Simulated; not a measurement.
# LiMn: one candidate structure, part 4 of 4

Aim: relax LiMn from this start, CuPt (L1_1) type (R-3m, No. 166), and see where it ends.

DFT PBE, scalar-relativistic, plane waves, PAW. The steps go on from the part before.

**6. Changing settings: occupations.method tetrahedron_uncorrected, accuracy high, ecutwfc left out, width left out**

Contents of input.yaml:

```yaml
crystal:
  lattice:
    - [1.2110570958, 0.6992041403, 4.5885537606]
    - [-1.2110570958, 0.6992041403, 4.5885537606]
    - [0.0, -1.3984082805, 4.5885537606]
  atoms:
    - { symbol: Li, position: [0.0, 0.0, 0.0] }
    - { symbol: Mn, position: [0.5, 0.5, 0.5], spin: 0.83 }
kpoints:
  mp_grid: { grid: [24, 24, 24] }
hamiltonian:
  xc: pbe
scf:
  occupations: { method: tetrahedron_uncorrected }
output:
  forces: true
  eigenvalues: true
  stress: true
magnetization:
  spin_polarized: true
accuracy: high
```

The run is started by

```bash
$ dft run input.yaml --threads 1 --pin off --max-ram 2560MiB --backend cpu --events-out ev --progress --plain --runs-dir out
```

The log of the run, cut to the lines that bear on the results:

```text
Warning: RAYON_NUM_THREADS=1 ignored (pool sized by the plan → 1); use --threads N
[...]
Pseudopotentials: kind: paw
Pseudopotential: Li, paw, valence charge 3, recommended cutoff 420 eV (normal), Li.paw
Pseudopotential: Mn, paw, valence charge 15, recommended cutoff 420 eV (normal), Mn.paw
Functional definition: PBE
[...]
Crystal: 2 atoms, lattice volume = 23.313 Å³
Basis set: ecut = 420 eV, 435 PW (Γ), FFT grids on a1−a3, a2−a3, a3, exchange–correlation on 40×40×80 points (8 copies of the dense FFT grid, shifted against one another)
[...]
WARN: the run takes no state from an SCF towards Hund's moment on open shells that bore less, with the run's symmetry operations kept: the memory left no room for the minimisation of its SCF, so that no field was tried
[...]
Fermi energy:    10.640695 eV
[...]
--- Forces (eV/Å), atoms counted from 1 ---
  atom   1  Li     0.00000000    -0.00000000    -0.00000000
  atom   2  Mn    -0.00000000     0.00000000     0.00000000
[...]
--- Stress (GPa, compression-positive) ---
        0.142793      -0.000000       0.000000
       -0.000000       0.142793      -0.000000
        0.000000      -0.000000      -0.037284
  P = ⅓ Tr σ = 0.0828 GPa (0.828 kbar)
--- Band table (eV; the first three rows and the last of 2626) ---
  k-point 0 ↑: bands = ["-68.7100", "-37.5019", "-37.0084", "-37.0084", "-34.8120", "4.3046", "7.7227", "9.5287", "9.8140", "9.8140", "11.5449", "11.5449", "16.0383", "29.1455"]
[...]
```

Run time: 1.8 min. Hardware: 1 thread of Intel Xeon 6975P-C (Granite Rapids), shared host; peak memory 1.3 GiB.

```
    run     ending        energy change  pressure (GPa)  gap (eV)  abs. moment (μB)  force (eV/Å)  cycles     time
 step 5  converged                    0             0.0      0.00              0.59          0.00       -  3.3 min
variant  converged  +7.0 meV/atom (σ→0)             0.1      0.00              0.58          0.00      24  1.8 min
```

Changing the smearing and accuracy level moves the energy by +7.0 meV/atom (σ→0 values).

**7. Results**

What follows sums up all 4 parts.

Formation energies count from the elements, computed with the same settings in runs not shown here.

Rows marked E are candidates relaxed earlier by the same steps.

```
candidate                                   start  space group at the end  atoms  volume (Å³/atom)  energy above the lowest (meV/atom)  gap on the mesh (eV)  formation energy (eV/atom)  largest moment (μB)
        A        CuPt (L1_1) type (R-3m, No. 166)                    R-3m      2             11.66                                 0.0                  0.00                      +0.405                 0.52
       E2      CuAu (L1_0) type (P4/mmm, No. 123)                  P4/mmm      2             15.52                                94.9                  0.00                      +0.500                 3.65
       E1  caesium chloride type (Pm-3m, No. 221)                   Pm-3m      2             15.03                               140.8                  0.00                      +0.546                 3.75
```

What this shows: The lowest is A, in R-3m; E2 follows 95 meV/atom higher. The ranking holds among these candidates alone. The lowest formation energy here, +0.40 eV/atom, is positive, so the elements lie lower than the structures tried; another structure of the compound can lie lower.
